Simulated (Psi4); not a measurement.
# C2HBF (SMILES [C]#CBF) at UM05/6-311+G(d) (density fitting), part 2 of 2

Psi4 1.11. Earlier steps stand in the parts before.

### 3 The singlet cation at the same level

Contents of job.inp:

```
memory 1.6 GB

molecule {
  1 1
  C      2.00027510    -2.02098650     2.82145559
  C      0.93736085    -0.76099271     1.25415454
  B     -0.53549169     0.61576726    -0.78230882
  F     -2.22003135    -0.60100850    -2.11369646
  H     -0.18211291     2.76722045    -1.17960484
  units au
  symmetry c1
  no_reorient
  no_com
}

set basis 6-311+G*
set reference uks
set scf_type mem_df

energy_value, wavefunction = energy('m05', return_wfn=True)
oeprop(wavefunction, 'NO_OCCUPATIONS', 'LOWDIN_CHARGES', 'ESP_AT_NUCLEI', title='M05')
```

Command:

```bash
$ psi4 -n 1 job.inp job.out
```

job.out:

```text
Psi4 1.11 release

   => Loading Basis Set <=

    Name: 6-311+G*
    Role: ORBITAL
    Keyword: BASIS

         ---------------------------------------------------------
                                   SCF
                              UKS Reference
                        1 Threads,   1525 MiB Core
         ---------------------------------------------------------

  ==> Geometry <==

    Molecular point group: c1
    Full point group: C1

    Geometry (in Bohr), charge = 1, multiplicity = 1:

       Center              X                  Y                   Z               Mass
    ------------   -----------------  -----------------  -----------------  -----------------
         C            2.000275100000    -2.020986500000     2.821455590000    12.000000000000
         C            0.937360850000    -0.760992710000     1.254154540000    12.000000000000
         B           -0.535491690000     0.615767260000    -0.782308820000    11.009305360000
         F           -2.220031350000    -0.601008500000    -2.113696460000    18.998403162730
         H           -0.182112910000     2.767220450000    -1.179604840000     1.007825032230

  Running in c1 symmetry.

  Rotational constants: A =      0.98509  B =      0.15993  C =      0.13759 [cm^-1]
  Rotational constants: A =  29532.12141  B =   4794.63458  C =   4124.93792 [MHz]
  Nuclear repulsion =   76.928397686709246

  Charge       = 1
  Multiplicity = 1
  Electrons    = 26
  Nalpha       = 13
  Nbeta        = 13

  ==> Algorithm <==

  SCF Algorithm Type is MEM_DF.
  DIIS enabled.
  MOM disabled.
  Fractional occupation disabled.
  Guess Type is SAD.
  Energy threshold   = 1.00e-06
  Density threshold  = 1.00e-06
  Integral threshold = 1.00e-12

  ==> Primary Basis <==

  Basis Set: 6-311+G*
    Blend: 6-311+G*
    Number of shells: 43
    Number of basis functions: 91
    Number of Cartesian functions: 95
    Spherical Harmonics?: true
    Max angular momentum: 2

  ==> DFT Potential <==

   => LibXC <=

    Version 7.1.2

   => Composite Functional: M05 <=

    Deriv               =              1
    GGA                 =           TRUE
    Meta                =           TRUE

    Exchange Hybrid     =           TRUE
    MP2 Hybrid          =          FALSE

   => Exchange Functionals <=

    1.0000   XC_HYB_MGGA_X_M05

   => Exact (HF) Exchange <=

    0.2800               HF

   => Correlation Functionals <=

    1.0000    XC_MGGA_C_M05

   => LibXC Density Thresholds  <==

    XC_MGGA_C_M05:  1.00E-15
    XC_HYB_MGGA_X_M05:  1.00E-15

   => Molecular Quadrature <=

    Radial Scheme          =       TREUTLER
    Pruning Scheme         =           NONE
    Nuclear Scheme         =       TREUTLER

    Blocking Scheme        =         OCTREE
    BS radius alpha        =              1
    Pruning alpha          =              1
    Radial Points          =             75
    Spherical Points       =            302
    Total Points           =         110150
    Total Blocks           =            879
    Max Points             =            256
    Max Functions          =             91
    Weights Tolerance      =       1.00E-15

   => Loading Basis Set <=

    Name: (6-311+G* AUX)
    Role: JKFIT
    Keyword: DF_BASIS_SCF

  ==> Integral Setup <==

  DFHelper Memory: AOs need 0.030 GiB; user supplied 0.505 GiB.
  SCF_SUBTYPE=INCORE selected. In-core MEM_DF algorithm will be used.
  Using in-core AOs.

  ==> MemDFJK: Density-Fitted J/K Matrices <==

    J tasked:                   Yes
    K tasked:                   Yes
    wK tasked:                   No
    Memory [MiB]:               516
    Algorithm:                 Core
    Schwarz Cutoff:           1E-12
    Mask sparsity (%):       1.5940
    Fitting Condition:        1E-10

   => Auxiliary Basis Set <=

  Basis Set: (6-311+G* AUX)
    Blend: HEAVY-AUG-CC-PVTZ-JKFIT
    Number of shells: 130
    Number of basis functions: 446
    Number of Cartesian functions: 559
    Spherical Harmonics?: true
    Max angular momentum: 4

  Cached 100.0% of DFT collocation blocks in 0.613 [GiB].

  Minimum eigenvalue in the overlap matrix is 2.9380925451E-05.
  Reciprocal condition number of the overlap matrix is 4.0520273921E-06.
    Using symmetric orthogonalization.

  ==> Pre-Iterations <==

  SCF Guess: Superposition of Atomic Densities via on-the-fly atomic UHF (no occupation information).

   -------------------------
    Irrep   Nso     Nmo
   -------------------------
     A         91      91
   -------------------------
    Total      91      91
   -------------------------

  ==> Iterations <==

                           Total Energy        Delta E     RMS |[F,P]|

   @DF-UKS iter SAD:  -200.45105462685365   -2.00451e+02   0.00000e+00
   @DF-UKS iter   1:  -200.47241417090527   -2.13595e-02   8.76543e-03 ADIIS/DIIS
   @DF-UKS iter   2:  -197.54315081491347    2.92926e+00   2.56116e-02 ADIIS/DIIS
   @DF-UKS iter   3:  -200.74096202605247   -3.19781e+00   4.75722e-03 ADIIS/DIIS
   @DF-UKS iter   4:  -200.74825168593799   -7.28966e-03   4.75022e-03 ADIIS/DIIS
   @DF-UKS iter   5:  -200.84069641294008   -9.24447e-02   2.89661e-04 ADIIS/DIIS
   @DF-UKS iter   6:  -200.84212710877568   -1.43070e-03   3.97577e-04 ADIIS/DIIS
   @DF-UKS iter   7:  -200.84318941510796   -1.06231e-03   2.39800e-04 ADIIS/DIIS
   @DF-UKS iter   8:  -200.84360352420870   -4.14109e-04   2.96966e-04 ADIIS/DIIS
   @DF-UKS iter   9:  -200.84492055674153   -1.31703e-03   1.33040e-04 ADIIS/DIIS
   @DF-UKS iter  10:  -200.84512845014524   -2.07893e-04   9.19898e-05 DIIS
   @DF-UKS iter  11:  -200.84529700515739   -1.68555e-04   1.17202e-05 DIIS
   @DF-UKS iter  12:  -200.84529633814748    6.67010e-07   6.78912e-06 DIIS
   @DF-UKS iter  13:  -200.84529771298293   -1.37484e-06   2.80621e-06 DIIS
   @DF-UKS iter  14:  -200.84529776911711   -5.61342e-08   3.02275e-07 DIIS
  Energy and wave function converged.

  ==> Post-Iterations <==

   Electrons on quadrature grid:
      Nalpha   =   13.0000088729 ; deviation = 8.873e-06
      Nbeta    =   13.0000088729 ; deviation = 8.873e-06
      Ntotal   =   26.0000177458 ; deviation = 1.775e-05

   @Spin Contamination Metric:  -8.171241461E-14
   @S^2 Expected:                0.000000000E+00
   @S^2 Observed:               -8.171241461E-14
   @S   Expected:                0.000000000E+00
   @S   Observed:                0.000000000E+00

    Orbital Energies [Eh]
    ---------------------

    Alpha Occupied:

       1A    -25.015481     2A    -10.631831     3A    -10.572270
       4A     -7.145312     5A     -1.521077     6A     -1.127109
       7A     -0.892415     8A     -0.805600     9A     -0.762443
      10A     -0.736379    11A     -0.648557    12A     -0.642948
      13A     -0.631552

    Alpha Virtual:

      14A     -0.546138    15A     -0.330200    16A     -0.255884
      17A     -0.171013    18A     -0.148590    19A     -0.119465
      20A     -0.101223    21A     -0.085516    22A     -0.075780
      23A     -0.059879    24A     -0.046072    25A     -0.033998
      26A     -0.016709    27A      0.004252    28A      0.011368
      29A      0.015215    30A      0.035146    31A      0.051779
      32A      0.088187    33A      0.091326    34A      0.126595
      35A      0.169512    36A      0.180230    37A      0.181509
      38A      0.221043    39A      0.253545    40A      0.277830
      41A      0.306758    42A      0.333403    43A      0.335138
      44A      0.370780    45A      0.409746    46A      0.440675
      47A      0.480162    48A      0.544734    49A      0.581285
      50A      0.649450    51A      0.695613    52A      0.718142
      53A      0.812565    54A      0.858197    55A      0.864325
      56A      0.991652    57A      1.056892    58A      1.118914
      59A      1.124415    60A      1.166843    61A      1.171960
      62A      1.273106    63A      1.284757    64A      1.316820
      65A      1.574341    66A      1.645160    67A      1.717500
      68A      1.723757    69A      1.912043    70A      1.975971
      71A      2.149389    72A      2.292291    73A      2.415709
      74A      2.437056    75A      2.462142    76A      2.635384
      77A      2.645932    78A      2.919577    79A      3.147155
      80A      3.546041    81A      3.592421    82A      3.738705
      83A      3.867545    84A      4.242212    85A      6.056547
      86A      6.091565    87A      6.227856    88A     14.166905
      89A     22.885071    90A     24.268579    91A     66.301060

    Beta Occupied:

       1A    -25.015481     2A    -10.631831     3A    -10.572270
       4A     -7.145312     5A     -1.521077     6A     -1.127109
       7A     -0.892415     8A     -0.805600     9A     -0.762443
      10A     -0.736379    11A     -0.648557    12A     -0.642948
      13A     -0.631552

    Beta Virtual:

      14A     -0.546138    15A     -0.330200    16A     -0.255884
      17A     -0.171013    18A     -0.148590    19A     -0.119465
      20A     -0.101223    21A     -0.085516    22A     -0.075780
      23A     -0.059879    24A     -0.046072    25A     -0.033998
      26A     -0.016709    27A      0.004252    28A      0.011368
      29A      0.015215    30A      0.035146    31A      0.051779
      32A      0.088187    33A      0.091326    34A      0.126595
      35A      0.169512    36A      0.180230    37A      0.181509
      38A      0.221043    39A      0.253545    40A      0.277830
      41A      0.306758    42A      0.333403    43A      0.335138
      44A      0.370780    45A      0.409746    46A      0.440675
      47A      0.480162    48A      0.544734    49A      0.581285
      50A      0.649450    51A      0.695613    52A      0.718142
      53A      0.812565    54A      0.858197    55A      0.864325
      56A      0.991652    57A      1.056892    58A      1.118914
      59A      1.124415    60A      1.166843    61A      1.171960
      62A      1.273106    63A      1.284757    64A      1.316820
      65A      1.574341    66A      1.645160    67A      1.717500
      68A      1.723757    69A      1.912043    70A      1.975971
      71A      2.149389    72A      2.292291    73A      2.415709
      74A      2.437056    75A      2.462142    76A      2.635384
      77A      2.645932    78A      2.919577    79A      3.147155
      80A      3.546041    81A      3.592421    82A      3.738705
      83A      3.867545    84A      4.242212    85A      6.056547
      86A      6.091565    87A      6.227856    88A     14.166905
      89A     22.885071    90A     24.268579    91A     66.301060

    Final Occupation by Irrep:
              A
    DOCC [    13 ]
    SOCC [     0 ]
    NA   [    13 ]
    NB   [    13 ]

  @DF-UKS Final Energy:  -200.84529776911711

   => Energetics <=

    Nuclear Repulsion Energy =             76.9283976867092463
    One-Electron Energy =                -419.3798957134703187
    Two-Electron Energy =                 160.0408884425447127
    DFT Exchange-Correlation Energy =     -18.4346881849007360
    Empirical Dispersion Energy =           0.0000000000000000
    VV10 Nonlocal Energy =                  0.0000000000000000
    Total Energy =                       -200.8452977691171100

  UHF NO Occupations:
  HONO-2 :   11  A 2.0000000
  HONO-1 :   12  A 2.0000000
  HONO-0 :   13  A 2.0000000
  LUNO+0 :   14  A 0.0000000
  LUNO+1 :   15  A 0.0000000
  LUNO+2 :   16  A 0.0000000
  LUNO+3 :   17  A 0.0000000

Computation Completed

Properties will be evaluated at   0.000000,   0.000000,   0.000000 [a0]

Properties computed using the SCF density matrix

 Multipole Moments:

 ------------------------------------------------------------------------------------
     Multipole            Electronic (a.u.)      Nuclear  (a.u.)        Total (a.u.)
 ------------------------------------------------------------------------------------

 L = 1.  Multiply by 2.5417464519 to convert [e a0] to [Debye]
 Dipole X            :          6.2260898           -5.2140378            1.0120520
 Dipole Y            :         16.3880912          -16.2548950            0.1331962
 Dipole Z            :          0.6743360            0.3392437            1.0135797
 Magnitude           :                                                    1.4385181

 ------------------------------------------------------------------------------------

	total time  =          8 seconds =       0.13 minutes

Properties will be evaluated at   0.000000,   0.000000,   0.000000 [a0]

Properties computed using the M05 density matrix

 Electrostatic potentials at the nuclear coordinates:
 ---------------------------------------------
   Center     Electrostatic Potential (a.u.)
 ---------------------------------------------
    1  C           -14.389403917923
    2  C           -14.444928191970
    3  B           -11.097115876537
    4  F           -26.337741691341
    5  H            -0.778761688232
 ---------------------------------------------
  Lowdin Charges: (a.u.)
   Center  Symbol    Alpha    Beta     Spin     Total
       1     C     2.77380  2.77380 -0.00000  0.45241
       2     C     2.92519  2.92519  0.00000  0.14962
       3     B     2.45974  2.45974  0.00000  0.08052
       4     F     4.45284  4.45284  0.00000  0.09432
       5     H     0.38844  0.38844  0.00000  0.22313

  Total alpha = 13.00000, Total beta = 13.00000, Total charge =  1.00000
  Natural Orbital Occupations:

  Alpha Occupations:
  HONO-2 :   11  A    1.000
  HONO-1 :   12  A    1.000
  HONO-0 :   13  A    1.000
  LUNO+0 :   14  A    0.000
  LUNO+1 :   15  A    0.000
  LUNO+2 :   16  A    0.000
  LUNO+3 :   17  A    0.000

  Beta Occupations:
  HONO-2 :   11  A    1.000
  HONO-1 :   12  A    1.000
  HONO-0 :   13  A    1.000
  LUNO+0 :   14  A    0.000
  LUNO+1 :   15  A    0.000
  LUNO+2 :   16  A    0.000
  LUNO+3 :   17  A    0.000

  Total Occupations:
  HONO-2 :   11  A    2.000
  HONO-1 :   12  A    2.000
  HONO-0 :   13  A    2.000
  LUNO+0 :   14  A    0.000
  LUNO+1 :   15  A    0.000
  LUNO+2 :   16  A    0.000
  LUNO+3 :   17  A    0.000

    Psi4 run time: 0:00:08.91
```

It took 9.9 s on 1 thread of Intel Xeon 6975P-C (Granite Rapids), shared host; peak memory 0.85 GiB.

Atomic charges (e):

```tsv
atom	Löwdin
C1	+0.452
C2	+0.150
B3	+0.081
F4	+0.094
H5	+0.223
```

### 4 Summary of results

This closing draws on all 2 parts.

At UM05/6-311+G* (density fitting):

| quantity | value |
| --- | --- |
| doublet C2HBF: total energy | -201.31618 Eh |
| doublet C2HBF: dipole moment | 0.84 D |
| doublet C2HBF: HOMO energy (highest over α and β) | -8.85 eV |
| doublet C2HBF: LUMO energy (lowest over α and β) | -6.11 eV |
| doublet C2HBF: ⟨S²⟩ | 0.793 |
| singlet cation: total energy | -200.84530 Eh |
| singlet cation: HOMO energy | -17.19 eV |
| singlet cation: LUMO energy | -14.86 eV |
| singlet cation: HOMO–LUMO gap | 2.32 eV |
| vertical ionisation energy (to the singlet cation) | 12.813 eV |

**Reading.** The vertical ionisation energy comes to 12.81 eV (1236 kJ/mol). Only the singlet of the ionised species was computed; a triplet could lie lower.
